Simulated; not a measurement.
# NiAg2F4, relaxed, part 2 of 2

Aim: in NiAg2F4, a known cell with elements exchanged on some sites, relax the atoms in a fixed cell, then read levels, charges and fields where it ends.

DFT, r2SCAN, collinear spin, plane waves, PAW. Relaxing the atoms in a fixed cell. Earlier steps stand in the parts before.

## 3. More of the same log

The log, continued:

```text
SCF iter   2: F=-24291.163750 eV  HF=-24291.229627 eV  |F-HF|=6.59e-2  |Δ(HF+E_count)|=   4.36e-1  Δρ=6.56e-3 (↑6.08e-3 ↓6.56e-3)  dr2=1.09e-1  dr2_τ=1.33e-3  dr2_m=7.83e-3  M=1.985 μB ∫|m|=2.035 μB  β_m=0.52  ethr=3.42e-4  ⟨swp⟩=3.0  Hψ=8274  notcnv=0  defer=297
SCF iter   3: F=-24291.209698 eV  HF=-24291.215939 eV  |F-HF|=6.24e-3  |Δ(HF+E_count)|=   1.37e-2  Δρ=2.41e-3 (↑2.21e-3 ↓2.41e-3)  dr2=1.15e-2  dr2_τ=2.68e-4  dr2_m=3.50e-4  M=1.991 μB ∫|m|=2.039 μB  β_m=0.49  ethr=1.29e-4  ⟨swp⟩=2.1  Hψ=5958  notcnv=0  defer=297
SCF iter   4: F=-24291.213980 eV  HF=-24291.215102 eV  |F-HF|=1.12e-3  |Δ(HF+E_count)|=   8.37e-4  Δρ=1.24e-3 (↑1.22e-3 ↓1.24e-3)  dr2=2.66e-3  dr2_τ=3.35e-5  dr2_m=2.72e-5  M=1.992 μB ∫|m|=2.040 μB  β_m=0.75  ethr=1.37e-5  ⟨swp⟩=2.0  Hψ=5278  notcnv=0  defer=297
SCF iter   5: F=-24291.214421 eV  HF=-24291.214880 eV  |F-HF|=4.59e-4  |Δ(HF+E_count)|=   2.22e-4  Δρ=4.61e-4 (↑4.61e-4 ↓4.60e-4)  dr2=4.60e-4  dr2_τ=8.10e-6  dr2_m=1.49e-6  M=1.992 μB ∫|m|=2.040 μB  β_m=0.68  ethr=3.16e-6  ⟨swp⟩=2.0  Hψ=5436  notcnv=0  defer=297
SCF iter   6: F=-24291.214711 eV  HF=-24291.214767 eV  |F-HF|=5.67e-5  |Δ(HF+E_count)|=   1.13e-4  Δρ=1.63e-4 (↑1.63e-4 ↓1.44e-4)  dr2=6.26e-5  dr2_τ=6.77e-7  dr2_m=1.14e-6  M=1.993 μB ∫|m|=2.041 μB  β_m=0.62  ethr=5.47e-7  ⟨swp⟩=2.0  Hψ=6912  notcnv=0  defer=297
SCF iter   7: F=-24291.214747 eV  HF=-24291.214753 eV  |F-HF|=6.10e-6  |Δ(HF+E_count)|=   1.46e-5  Δρ=6.65e-5 (↑5.46e-5 ↓6.65e-5)  dr2=1.55e-5  dr2_τ=1.73e-7  dr2_m=2.47e-7  M=1.993 μB ∫|m|=2.041 μB  β_m=0.78  ethr=7.45e-8  ⟨swp⟩=2.0  Hψ=6819  notcnv=0  defer=297
SCF iter   8: F=-24291.214751 eV  HF=-24291.214752 eV  |F-HF|=3.74e-7  |Δ(HF+E_count)|=   8.01e-7  Δρ=2.28e-5 (↑1.82e-5 ↓2.28e-5)  dr2=9.28e-7  dr2_τ=1.35e-8  dr2_m=4.61e-8  M=1.993 μB ∫|m|=2.041 μB  ethr=8.83e-9  ⟨swp⟩=14.1  Hψ=31051  notcnv=0
SCF 4 converged in 8 iterations: F = -24291.214751 eV  dr2 = 9.28e-7
  Residual-converged pass: ⟨swp⟩=1.0  Hψ=4180  notcnv=0  max |occ|·‖R‖ = 6.9e-9 eV (tolerance 1.0e-8 eV)  dr2=9.28e-7  dr2_τ=1.35e-8  dr2_m=4.61e-8  dr2_onsite=1.53e-7  max |Δocc| = 4.0e-11
relax step   4: F+E_penalty+E_count = -24291.21475148 eV  Δ(F+E_penalty+E_count) = -2.919e-2 eV  max|allowed force component| = 1.632e-1 eV/Å  Δτ_max = 0.0672 Å  (8 SCF iters, dr2 threshold 7.42e-6 eV, accepted)
SCF iter   1: F=-24291.208513 eV  HF=-24291.191618 eV  |F-HF|=1.69e-2  |Δ(HF+E_count)|=         —  Δρ=2.27e-3 (↑2.05e-3 ↓2.27e-3)  dr2=1.63e-2  dr2_τ=2.56e-2  dr2_m=3.15e-4  M=1.998 μB ∫|m|=2.044 μB  β_m=0.30  ethr=2.05e-4  ⟨swp⟩=2.9  Hψ=7693  notcnv=0  defer=302
preconditioner: auto → Resta (q_TF=auto, 2.736 Å⁻¹)  ε∞=5.6  [insulator: Δε(μ)=0.358 eV  Ē_g=14.740 eV  σ=0.050 eV  W_gap=0.90  n_scr=32 (ndim 8)  ℏωp=31.7 eV  f_vac=0.053  D(μ)=0.05/eV (n_scr^D=0)  ε∞_Penn≈5.6]
spin=Collinear: Resta preconditioning applied to the charge; magnetization (m = ρ↑ − ρ↓) channel mixes plain (no charge-response kernel on spin).
SCF iter   2: F=-24291.215324 eV  HF=-24291.219345 eV  |F-HF|=4.02e-3  |Δ(HF+E_count)|=   2.77e-2  Δρ=1.42e-3 (↑1.26e-3 ↓1.42e-3)  dr2=5.91e-3  dr2_τ=7.34e-5  dr2_m=1.52e-4  M=1.997 μB ∫|m|=2.044 μB  β_m=0.50  ethr=1.94e-5  ⟨swp⟩=2.0  Hψ=8284  notcnv=0  defer=304
SCF iter   3: F=-24291.217845 eV  HF=-24291.218169 eV  |F-HF|=3.24e-4  |Δ(HF+E_count)|=   1.18e-3  Δρ=5.17e-4 (↑4.79e-4 ↓5.17e-4)  dr2=5.95e-4  dr2_τ=1.06e-5  dr2_m=9.55e-6  M=1.997 μB ∫|m|=2.044 μB  β_m=0.50  ethr=7.04e-6  ⟨swp⟩=2.0  Hψ=5339  notcnv=0  defer=304
SCF iter   4: F=-24291.218049 eV  HF=-24291.218112 eV  |F-HF|=6.23e-5  |Δ(HF+E_count)|=   5.78e-5  Δρ=2.85e-4 (↑2.75e-4 ↓2.85e-4)  dr2=1.44e-4  dr2_τ=1.84e-6  dr2_m=1.04e-6  M=1.997 μB ∫|m|=2.044 μB  β_m=0.75  ethr=7.08e-7  ⟨swp⟩=2.0  Hψ=5016  notcnv=0  defer=304
SCF iter   5: F=-24291.218074 eV  HF=-24291.218098 eV  |F-HF|=2.40e-5  |Δ(HF+E_count)|=   1.35e-5  Δρ=1.20e-4 (↑1.09e-4 ↓1.20e-4)  dr2=2.69e-5  dr2_τ=4.21e-7  dr2_m=2.15e-7  M=1.997 μB ∫|m|=2.043 μB  β_m=0.65  ethr=1.71e-7  ⟨swp⟩=2.1  Hψ=5178  notcnv=0  defer=304
SCF iter   6: F=-24291.218089 eV  HF=-24291.218090 eV  |F-HF|=1.59e-6  |Δ(HF+E_count)|=   8.02e-6  Δρ=2.83e-5 (↑2.38e-5 ↓2.83e-5)  dr2=2.92e-6  dr2_τ=2.87e-8  dr2_m=2.48e-8  M=1.997 μB ∫|m|=2.043 μB  β_m=0.72  ethr=3.20e-8  ⟨swp⟩=2.0  Hψ=6732  notcnv=0  defer=304
SCF iter   7: F=-24291.218089 eV  HF=-24291.218090 eV  |F-HF|=6.30e-7  |Δ(HF+E_count)|=   2.63e-7  Δρ=1.49e-5 (↑1.49e-5 ↓1.47e-5)  dr2=8.36e-7  dr2_τ=9.30e-9  dr2_m=1.10e-8  M=1.997 μB ∫|m|=2.043 μB  ethr=1.98e-9  ⟨swp⟩=14.2  Hψ=30352  notcnv=0
SCF 5 converged in 7 iterations: F = -24291.218089 eV  dr2 = 8.36e-7
relax step   5: F+E_penalty+E_count = -24291.21808926 eV  Δ(F+E_penalty+E_count) = -3.338e-3 eV  max|allowed force component| = 2.598e-3 eV/Å  Δτ_max = 0.0165 Å  (7 SCF iters, dr2 threshold 1.66e-6 eV, accepted)
iter 1 solved again at ethr=9.96e-10 eV; its pass at ethr=3.10e-3 eV (dr2=8.36e-7 eV) is discarded
SCF iter   1: F=-24291.218089 eV  HF=-24291.218090 eV  |F-HF|=6.30e-7  |Δ(HF+E_count)|=         —  Δρ=1.49e-5 (↑1.49e-5 ↓1.47e-5)  dr2=8.36e-7  dr2_τ=9.30e-9  dr2_m=1.10e-8  M=1.997 μB ∫|m|=2.043 μB  β_m=0.30  ethr=9.96e-10  ⟨swp⟩=1.0  Hψ=9880  notcnv=0
preconditioner: auto → Resta (q_TF=auto, 2.736 Å⁻¹)  ε∞=5.6  [insulator: Δε(μ)=0.323 eV  Ē_g=14.734 eV  σ=0.050 eV  W_gap=0.87  n_scr=32 (ndim 8)  ℏωp=31.7 eV  f_vac=0.053  D(μ)=0.06/eV (n_scr^D=0)  ε∞_Penn≈5.6]
spin=Collinear: Resta preconditioning applied to the charge; magnetization (m = ρ↑ − ρ↓) channel mixes plain (no charge-response kernel on spin).
SCF iter   2: F=-24291.218090 eV  HF=-24291.218090 eV  |F-HF|=2.24e-7  |Δ(HF+E_count)|=   1.14e-7  Δρ=9.44e-6 (↑7.83e-6 ↓9.44e-6)  dr2=4.41e-7  dr2_τ=3.30e-9  dr2_m=7.65e-9  M=1.997 μB ∫|m|=2.043 μB  β_m=0.46  ethr=9.96e-10  ⟨swp⟩=2.0  Hψ=4036  notcnv=0
SCF iter   3: F=-24291.218090 eV  HF=-24291.218090 eV  |F-HF|=6.24e-8  |Δ(HF+E_count)|=   3.05e-8  Δρ=6.36e-6 (↑4.33e-6 ↓6.36e-6)  dr2=1.51e-7  dr2_τ=1.09e-9  dr2_m=4.22e-9  M=1.997 μB ∫|m|=2.043 μB  β_m=0.64  ethr=5.25e-10  ⟨swp⟩=1.1  Hψ=3664  notcnv=0
SCF iter   4: F=-24291.218090 eV  HF=-24291.218090 eV  |F-HF|=2.11e-10  |Δ(HF+E_count)|=   6.34e-9  Δρ=2.80e-6 (↑1.61e-6 ↓2.80e-6)  dr2=6.01e-9  dr2_τ=2.14e-10  dr2_m=1.00e-9  M=1.997 μB ∫|m|=2.043 μB  ethr=1.19e-10  ⟨swp⟩=8.1  Hψ=24851  notcnv=0
SCF 6 converged in 4 iterations: F = -24291.218090 eV  dr2 = 6.01e-9
relax step   6: F+E_penalty+E_count = -24291.21808975 eV  Δ(F+E_penalty+E_count) = -4.921e-7 eV  max|allowed force component| = 2.587e-3 eV/Å  Δτ_max = 0.0000 Å  (4 SCF iters, accepted)
iter 1 solved again at ethr=7.16e-12 eV; its pass at ethr=3.10e-3 eV (dr2=6.02e-9 eV) is discarded
SCF iter   1: F=-24291.218090 eV  HF=-24291.218090 eV  |F-HF|=2.00e-10  |Δ(HF+E_count)|=         —  Δρ=2.80e-6 (↑1.61e-6 ↓2.80e-6)  dr2=6.01e-9  dr2_τ=2.14e-10  dr2_m=1.00e-9  M=1.997 μB ∫|m|=2.043 μB  β_m=0.30  ethr=7.16e-12  ⟨swp⟩=1.0  Hψ=11209  notcnv=0
spin=Collinear: Resta preconditioning applied to the charge; magnetization (m = ρ↑ − ρ↓) channel mixes plain (no charge-response kernel on spin).
SCF iter   2: F=-24291.218090 eV  HF=-24291.218090 eV  |F-HF|=2.68e-9  |Δ(HF+E_count)|=   1.20e-9  Δρ=2.29e-6 (↑8.06e-7 ↓2.29e-6)  dr2=2.21e-9  dr2_τ=5.18e-11  dr2_m=8.52e-10  M=1.997 μB ∫|m|=2.043 μB  ethr=7.16e-12  ⟨swp⟩=6.0  Hψ=20140  notcnv=0
SCF 7 converged in 2 iterations: F = -24291.218090 eV  dr2 = 2.21e-9
SCF converged after 2 iterations
Magnetization: 1.9967 μB (42.9984 up, 41.0016 down)
Absolute magnetization: 2.0440 μB (∫|ρ↑−ρ↓|, with the PAW one-centre terms)
Spin contamination: 0.0036 ħ² per cell (⟨S²⟩ above its minimum at these occupations)
Per-site moments (μB) at R_I (Å): [(0.00248726910923919, 0.9193844286632297), (0.002492764841102473, 0.9193547525206629), (1.6733960144918585, 0.7625702360046573), (0.0695738545605651, 0.763044607338283), (0.06949872557409066, 0.7625702360046573), (0.04326529544939222, 0.8201442848009032), (0.04326648278447821, 0.8200524165518873)]
Free energy (F): -24291.218090 eV
Harris-Foulkes:  -24291.218090 eV  (|F-HF|=2.68e-9)
Internal energy: -24291.217336 eV  (E = F + TS)
E sigma→0 (E₀):  -24291.217713 eV
Entropy (-TS):   -0.000754 eV (-0.108 meV/atom)
Fermi energy:    11.005164 eV
--- Per-component energies (eV) ---
  E_band       = -1132.970228
  E_kinetic    = 2173.052284
  E_local      = -11559.564404  (includes V_loc(G=0)·N_el)
  E_nonlocal   = 1118.328870
  E_hartree    = 4933.721228
  E_xc         = -747.353560
  E_vxc        = -1096.881649  (∫ρ·V_xc dr)
  E_paw        = -10316.161104  (= ΣΔE_a)
  E_vpaw       = -1713.343831  (= ΣTr[D̂ρ^β])
  E_aug_tail   = 0.004242  (compensation charges beyond the density's cutoff)
  E_vtau       = 77.992888  (kinetic-family band-sum trace: ∫τ·v_τ [+ j·A + Jᵃ·Aᵃ] dr)
  E_ewald      = -9891.800636
  E_core_change = -1.444256  (= ΣΔE_core)
  E_smearing   = -0.000754  (= −TS)
  E_closure    = 0.000000  (closes the sum)
  Σ components = -24291.218090   (vs F -24291.218090, Δ=0.00e0)
--- Forces (eV/Å), atoms counted from 1 ---
  atom   1  Ag    -0.00054800     0.00052386    -0.00017082
  atom   2  Ag     0.00080713    -0.00002972     0.00008809
  atom   3  Ni    -0.00000597     0.00222046     0.00076832
  atom   4  F     -0.00029694    -0.00076823    -0.00262254
  atom   5  F     -0.00001403    -0.00123199     0.00087420
  atom   6  F     -0.00130717     0.00113374    -0.00164534
  atom   7  F      0.00136160    -0.00185335     0.00246104
  max |Σ_I F_I| component: 2.47e-4 eV/Å
--- Stress (GPa, compression-positive) ---
       17.331930      -0.011864       0.174983
       -0.011863      17.215637      -0.176888
        0.174669      -0.176441      11.344160
  P = ⅓ Tr σ = 15.2972 GPa (152.972 kbar)
--- Band table (eV; the first three rows and the last of 76) ---
  k-point 0 ↑: bands = ["-97.7145", "-81.4551", "-81.4534", "-56.6440", "-56.6437", "-56.6168", "-44.1671", "-44.1656", "-44.1636", "-44.1628", "-44.1625", "-44.1569", "-15.5793", "-14.7988", "-13.8452", "-13.7615", "3.0930", "3.0943", "3.5821", "3.7373", "5.0349", "5.4631", "5.4671", "5.5617", "5.5649", "5.7981", "6.3412", "6.3423", "7.7253", "7.9250", "7.9283", "7.9519", "7.9736", "8.1143", "8.3315", "8.5422", "8.5864", "8.8132", "8.8471", "8.9709", "8.9714", "9.0068", "9.0106", "11.2514", "15.9311", "17.7470", "21.1484", "22.7234", "22.7384", "22.7740", "24.2378"]
  k-point 1 ↑: bands = ["-97.7145", "-81.4551", "-81.4534", "-56.6440", "-56.6437", "-56.6168", "-44.1667", "-44.1657", "-44.1631", "-44.1625", "-44.1622", "-44.1582", "-15.5732", "-14.7988", "-13.8579", "-13.7577", "3.1077", "3.1087", "3.6215", "3.9893", "5.0597", "5.2920", "5.3774", "5.3810", "5.7625", "5.7645", "6.0680", "6.0698", "7.7219", "7.8765", "7.9867", "8.1098", "8.3211", "8.3235", "8.3994", "8.5468", "8.5749", "8.6944", "8.7887", "8.7890", "8.9341", "8.9372", "9.0378", "12.0925", "14.1868", "19.2465", "21.3417", "22.6533", "22.9131", "22.9275", "23.3388"]
  k-point 2 ↑: bands = ["-97.7145", "-81.4551", "-81.4534", "-56.6443", "-56.6439", "-56.6168", "-44.1678", "-44.1659", "-44.1645", "-44.1629", "-44.1621", "-44.1572", "-15.4744", "-14.8330", "-13.8343", "-13.7594", "2.6037", "3.2044", "3.5186", "3.8055", "4.5855", "4.9416", "5.0461", "5.4319", "5.5763", "5.7642", "6.0054", "6.0593", "7.9863", "8.0164", "8.0362", "8.2498", "8.3997", "8.5026", "8.6332", "8.7034", "8.7688", "8.7972", "8.8304", "8.9770", "9.0648", "9.1339", "9.3841", "12.1329", "15.9896", "18.3365", "19.9264", "20.9375", "22.6843", "23.0148", "23.9407"]
  k-point 37 ↓: bands = ["-94.4210", "-81.4529", "-81.4513", "-53.5299", "-53.4947", "-53.4930", "-44.1680", "-44.1669", "-44.1650", "-44.1631", "-44.1562", "-44.1540", "-14.9990", "-14.7598", "-13.6873", "-13.6787", "2.4474", "3.4315", "3.7087", "3.7453", "4.0752", "4.7642", "4.9344", "5.3120", "5.5016", "5.6908", "5.8372", "6.3307", "8.3767", "8.4958", "8.5651", "8.6085", "8.7114", "8.8408", "8.8983", "9.0179", "9.2321", "9.3364", "9.6671", "10.0421", "10.0635", "13.5581", "14.4148", "14.9999", "15.8772", "17.4872", "18.9651", "20.6734", "22.0187", "22.2951", "23.1345"]
--- Relaxed structure (6 steps of the walk, 6 accepted, 0 SCFs on fresh bases) ---
  F+E_penalty+E_count = -24291.21808975 eV   max|allowed force component| = 2.587e-3 eV/Å
  atoms:
    - { symbol: Ag, position: [0.3498419768016162, 0.3352616454936904, 0.3053658541739551] }
    - { symbol: Ag, position: [0.659052809705726, 0.6293027428500255, 0.7023007839408868] }
    - { symbol: Ni, position: [1.0043324000534246, 0.9822739248673785, 0.0038578292569852865] }
    - { symbol: F, position: [0.5046889783223865, 0.9826562479726559, 1.003223858006825] }
    - { symbol: F, position: [1.0044955868503633, 0.48204179093407584, 1.0043354139807725] }
    - { symbol: F, position: [0.17359588686598737, 0.14249937181875927, 0.6744942464855773] }
    - { symbol: F, position: [0.8351633614004949, 0.8219952760634138, 0.3331850141549979] }
--- Löwdin populations: 7 sites ---
  site symbol       q [e]    m [muB]
     0     Ag     18.2703     0.0064
     1     Ag     18.2703     0.0064
     2     Ni     16.6572     1.6931
     3      F      7.6350     0.0930
     4      F      7.6348     0.0930
     5      F      7.6592     0.0509
     6      F      7.6591     0.0509
  spilling = 0.002547 (of n_electrons = 84.000000)
```

Run time: 6.6 min. Hardware: 2 threads of Arm Neoverse V1, shared host; peak memory 0.79 GiB.

The steps of the relaxation:

| step | energy from step 1 (eV/cell) | largest force component (eV/Å) |
| --- | --- | --- |
| 1 | 0.0000 | 7.5772 |
| 2 | -0.9764 | 4.1340 |
| 3 | -1.4091 | 0.3445 |
| 4 | -1.4383 | 0.1632 |
| 5 | -1.4416 | 0.0026 |
| 6 | -1.4416 | 0.0026 |

Step 1 is the start. Step 6 solves the same geometry again.

The atom that moved most is F5, by 0.31 Å.

## 4. States by energy

Counts of states in windows (eV from the Fermi level; tetrahedra), total and projected:

| from | to | total | up | down | Ag d | F p | Ni d |
| --- | --- | --- | --- | --- | --- | --- | --- |
| -4.5 | -4.0 | 0.01 | 0.00 | 0.01 | 0.00 | 0.01 | 0.00 |
| -4.0 | -3.5 | 0.00 | 0.00 | 0.00 | 0.00 | 0.00 | 0.00 |
| -3.5 | -3.0 | 0.13 | 0.12 | 0.01 | 0.05 | 0.00 | 0.07 |
| -3.0 | -2.5 | 5.91 | 3.67 | 2.23 | 4.64 | 0.21 | 0.99 |
| -2.5 | -2.0 | 11.23 | 6.03 | 5.22 | 8.99 | 0.89 | 1.27 |
| -2.0 | -1.5 | 6.58 | 3.97 | 2.60 | 3.86 | 1.16 | 1.49 |
| -1.5 | -1.0 | 2.57 | 0.68 | 1.89 | 0.34 | 0.42 | 1.78 |
| -1.0 | -0.5 | 1.46 | 0.42 | 1.04 | 0.09 | 0.30 | 1.05 |
| -0.5 | 0.0 | 0.14 | 0.14 | 0.00 | 0.00 | 0.06 | 0.08 |
| 0.0 | 0.5 | 0.00 | 0.00 | 0.00 | 0.00 | 0.00 | 0.00 |
| 0.5 | 1.0 | 0.04 | 0.02 | 0.03 | 0.00 | 0.00 | 0.00 |
| 1.0 | 1.5 | 0.15 | 0.06 | 0.08 | 0.00 | 0.01 | 0.02 |
| 1.5 | 2.0 | 0.27 | 0.10 | 0.18 | 0.00 | 0.03 | 0.08 |
| 2.0 | 2.5 | 0.78 | 0.11 | 0.68 | 0.01 | 0.07 | 0.49 |

On the mesh the valence top lies at -0.22 eV and the conduction bottom at 0.10 eV on this scale.

## 5. Who holds the electrons, and the spin

By element, from the tables in the log (a charge is positive for electrons lost): Löwdin charges also hold the electrons that the projection spills.

| element | atoms | Löwdin charge (e) | sphere moment, size (μB) |
| --- | --- | --- | --- |
| Ag | 2 | +0.73 | 0.00 |
| Ni | 1 | +1.34 | 1.67 |
| F | 4 | -0.66 to -0.63 | 0.04 to 0.07 |

The Löwdin projection spills 0.3 % of the electrons and depends on the orbitals chosen; where it disagrees with Bader's partition, neither is an observable.

The main site moments: Ni3 up.

## 6. Real-space fields

Maps in the plane spanned by a and b at height 0.004 along c (axes of the input's cell), one cell: a runs left to right (11 points from zero), b bottom to top (11 points), 90° apart. Near the nuclei they are pseudo-fields.

Valence density. Values in e/Å³, 11 rows by 11 columns:
```
30.70 13.80  1.66  0.60  2.29  8.07  8.59  2.67  0.66  1.35 11.70
 3.12  2.06  0.54  0.30  0.71  1.68  1.77  0.78  0.31  0.47  1.88
 0.67  0.52  0.26  0.14  0.18  0.29  0.30  0.19  0.14  0.24  0.50
 2.54  1.59  0.50  0.15  0.08  0.08  0.08  0.08  0.13  0.44  1.44
10.40  6.14  1.19  0.22  0.07  0.05  0.05  0.07  0.19  0.99  5.41
13.20  7.93  1.42  0.25  0.07  0.05  0.05  0.07  0.21  1.17  6.97
 4.98  2.91  0.74  0.17  0.07  0.06  0.06  0.07  0.15  0.63  2.58
 0.96  0.70  0.30  0.13  0.12  0.16  0.17  0.12  0.12  0.27  0.66
 1.25  0.90  0.35  0.22  0.41  0.83  0.86  0.45  0.22  0.32  0.83
14.00  7.35  1.17  0.48  1.53  4.97  5.29  1.75  0.52  0.97  6.44
58.50 22.80  2.13  0.73  3.24 11.40 12.10  3.82  0.80  1.71 18.90
```

Spin density. Values in e/Å³, 11 rows by 11 columns:
```
4.31 1.24 0.33 0.03 0.03 0.12 0.10 0.05 0.02 0.27 1.06
1.06 0.29 0.03 0.00 0.00 0.01 0.01 0.00 0.00 0.02 0.22
0.07 0.03 0.00 0.00 0.00 0.00 0.00 0.00 0.00 0.00 0.03
0.04 0.02 0.00 0.00 0.00 0.00 0.00 0.00 0.00 0.00 0.01
0.35 0.09 0.00 0.00 0.00 0.00 0.00 0.00 0.00 0.00 0.07
0.28 0.05 0.00 0.00 0.00 0.00 0.00 0.00 0.00 0.00 0.04
0.16 0.05 0.00 0.00 0.00 0.00 0.00 0.00 0.00 0.00 0.04
0.02 0.01 0.00 0.00 0.00 0.00 0.00 0.00 0.00 0.00 0.01
0.44 0.15 0.01 0.00 0.00 0.00 0.00 0.00 0.00 0.01 0.12
2.83 0.57 0.12 0.01 0.01 0.04 0.04 0.02 0.01 0.11 0.44
7.01 3.46 0.74 0.04 0.07 0.32 0.30 0.10 0.03 0.60 3.12
```

Atoms within 0.2 Å of the plane, in fractions of a and b: Ni at (0.00, 0.98), F at (0.50, 0.98), F at (0.00, 0.48).

Along short contacts, where the density is least:

| contact | length (Å) | minimum at (fraction) | density (e/Å³) | ELF |
| --- | --- | --- | --- | --- |
| Ni3–F5 | 1.849 | deep in a PAW sphere | – | – |
| Ag2–F7 | 2.229 | 0.53 | 0.378 | 0.07 |

## 7. Outcome

The summary covers parts 1 to 2.

| quantity | value |
| --- | --- |
| moves | 4 |
| energy gained | 205.9 meV/atom |
| largest move | 0.31 Å (F5) |
| space group (0.01 Å), before / after | P1 / C2/m |
| pressure left in the fixed cell | 15.3 GPa |
| gap (mesh) | 0.32 eV, between the spins |
| least direct gap | 1.45 eV |
| gap on the mesh, spin up / down | 0.47 / 0.82 eV |
| net moment | 2.00 μB per cell |
| largest moment | 1.67 μB on Ni (sphere) |

**Reading.** In the fixed cell the largest move of an atom is 0.31 Å; the energy fell by 205.9 meV per atom. The fixed cell still holds a mean pressure of 15.3 GPa, so it would expand if let free. Within 0.01 Å the space group went from P1 to C2/m. There is a gap of 0.32 eV, with the least direct gap at 1.45 eV; within 0.7 eV of the edges the states project mainly on Ni d (70 %) and F p (22 %) below and Ag s (67 %) above. Spin sits on Ni (1.67 μB); with one magnetic atom in the cell, no antiferromagnetic order can form, so the run doesn't settle the real magnetic state.

Limits of this run: a band edge lies within two smearing widths of the Fermi level; one start, so the state may not be the lowest; gaps of Fe, Co and Ni magnets can come out low on these datasets; the SCF threshold is loose for a stress.
